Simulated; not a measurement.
Debugging a geometry optimisation of CH3FSSi, SMILES F[SiH2]C=S (unnamed code through its Python package).

`ch3fssi_opt.py`:
```python
# -*- coding: utf-8 -*-
"""Minimum-energy structure of CH3FSSi."""

import warnings

import dft as az
import numpy as np

warnings.simplefilter("ignore", az.DeckWarning)

mol = (
    az.Crystal.molecule()
    .atom("F", (-1.7393, 0.8703, 0.0639))
    .atom("Si", (-0.1973, 0.7228, -0.0206))
    .atom("C", (0.1457, -1.1004, 0.0117))
    .atom("S", (1.835, -1.6128, -0.0378))
    .atom("H", (0.283, 1.3572, -1.2942))
    .atom("H", (0.3997, 1.4642, 1.1357))
    .atom("H", (-0.6655, -1.7693, 0.0957))
)

base = mol.calculation().basis(gaussian="def2-SVP").functional("PBE")
symbols = [site.symbol for site in mol.cartesian_sites]
start = np.array([site.position_ang for site in mol.cartesian_sites], dtype=float)
def progress(event):
    if event["event"] == "relax_step":
        row = event["data"]
        print(f"step {row['step']:3d}  E = {row['lagrangian_ev']:.6f} eV  max force {row['allowed_force_max_ev_ang']:.4f} eV/A")


data = base.relax(force_tolerance=0.02, max_steps=30).session().execute(on_event=progress).report
end = np.array(data["positions_ang"])

print("reference energy %16.6f eV" % data["reference_energy_ev"])
print("total energy     %16.6f eV" % data["free_energy_ev"])
print("occupied (up, down):", data["n_occupied"], " virtual:", data["n_virtual"], " frozen:", data["n_frozen"])

print("bond        before    after (A)")
for i, j in [(0, 1), (1, 2), (1, 4), (1, 5), (2, 3), (2, 6)]:
    d0, d1 = (np.linalg.norm(xyz[i] - xyz[j]) for xyz in (start, end))
    print(f"{symbols[i]}{i}-{symbols[j]}{j}".ljust(10), f"{d0:8.4f} {d1:8.4f}")

charges = data["charge_distribution"]
dipole = np.array(charges["dipole_moment_e_ang"]) * 4.803205
print("dipole (D): {:.3f} {:.3f} {:.3f}, length {:.3f}".format(*dipole, np.linalg.norm(dipole)))
print("atom  Mulliken   Lowdin")
for symbol, m, l in zip(symbols, charges["mulliken_charges_e"], charges["lowdin_charges_e"]):
    print(f"{symbol:4s} {m:9.3f} {l:8.3f}")
```

```console
$ python ch3fssi_opt.py
Traceback (most recent call last):
  File "ch3fssi_opt.py", line 31, in <module>
    data = base.relax(force_tolerance=0.02, max_steps=30).session().execute(on_event=progress).report
           ^^^^^^^^^^^^^^^^^^^^^^^^^^^^^^^^^^^^^^^^^^^^^^^^^^^^^^^^^^^^^^^^
  ...
AttributeError: 'dft.Session' object has no attribute 'execute'
$ echo $?
1
```
(Library frames cut from the traceback.)

Find the fault and give the corrected script.

The fault: a session has to be planned before it's executed. The cap on steps that the faulty run carried goes too. The correction:

```diff
--- before
+++ after
@@ -30,3 +30,3 @@
 
-data = base.relax(force_tolerance=0.02, max_steps=30).session().execute(on_event=progress).report
+data = base.relax(force_tolerance=0.02).session().plan().execute(on_event=progress).report
 end = np.array(data["positions_ang"])
```

The mended script runs so:

`python ch3fssi_opt.py` gives:
```text
step   1  E = -22494.065916 eV  max force 5.0721 eV/A
step   2  E = -22494.461362 eV  max force 2.2144 eV/A
step   3  E = -22494.483875 eV  max force 1.2762 eV/A
step   4  E = -22494.531480 eV  max force 0.9967 eV/A
step   5  E = -22494.588348 eV  max force 0.1726 eV/A
step   6  E = -22494.592610 eV  max force 0.0365 eV/A
step   7  E = -22494.593436 eV  max force 0.0686 eV/A
step   8  E = -22494.593845 eV  max force 0.0909 eV/A
step   9  E = -22494.594145 eV  max force 0.0131 eV/A
reference energy    -22494.594173 eV
total energy        -22494.594173 eV
occupied (up, down): [24, 24]  virtual: [55, 55]  frozen: 0
bond        before    after (A)
F0-Si1       1.5513   1.6430
Si1-C2       1.8555   1.8914
Si1-H4       1.5017   1.4993
Si1-H5       1.4977   1.4988
C2-S3        1.7660   1.6352
C2-H6        1.0548   1.1140
dipole (D): 0.022 -0.193 -0.021, length 0.195
atom  Mulliken   Lowdin
F       -0.308   -0.026
Si       0.631    0.229
C       -0.280   -0.298
S       -0.035    0.242
H       -0.058   -0.071
H       -0.058   -0.071
H        0.108   -0.005
```

Notes:
- Total energies depend on the basis set; only differences at equal settings carry meaning.
- The end point is the stationary point reached from this start; no frequency run checks that it is a minimum, and the basis set is modest.
- The Löwdin charges here are taken after orthogonalising the functions within each atom; they differ from plain Löwdin charges, and their signs can be unphysical.
- It ran for 20 s on 1 thread of Arm Neoverse V2 (shared host), peak memory 0.21 GiB.

(A comment or docstring line of the script was reworded after the run, the code is as it ran; lines on the test bed's own set-up are left out of the output.)
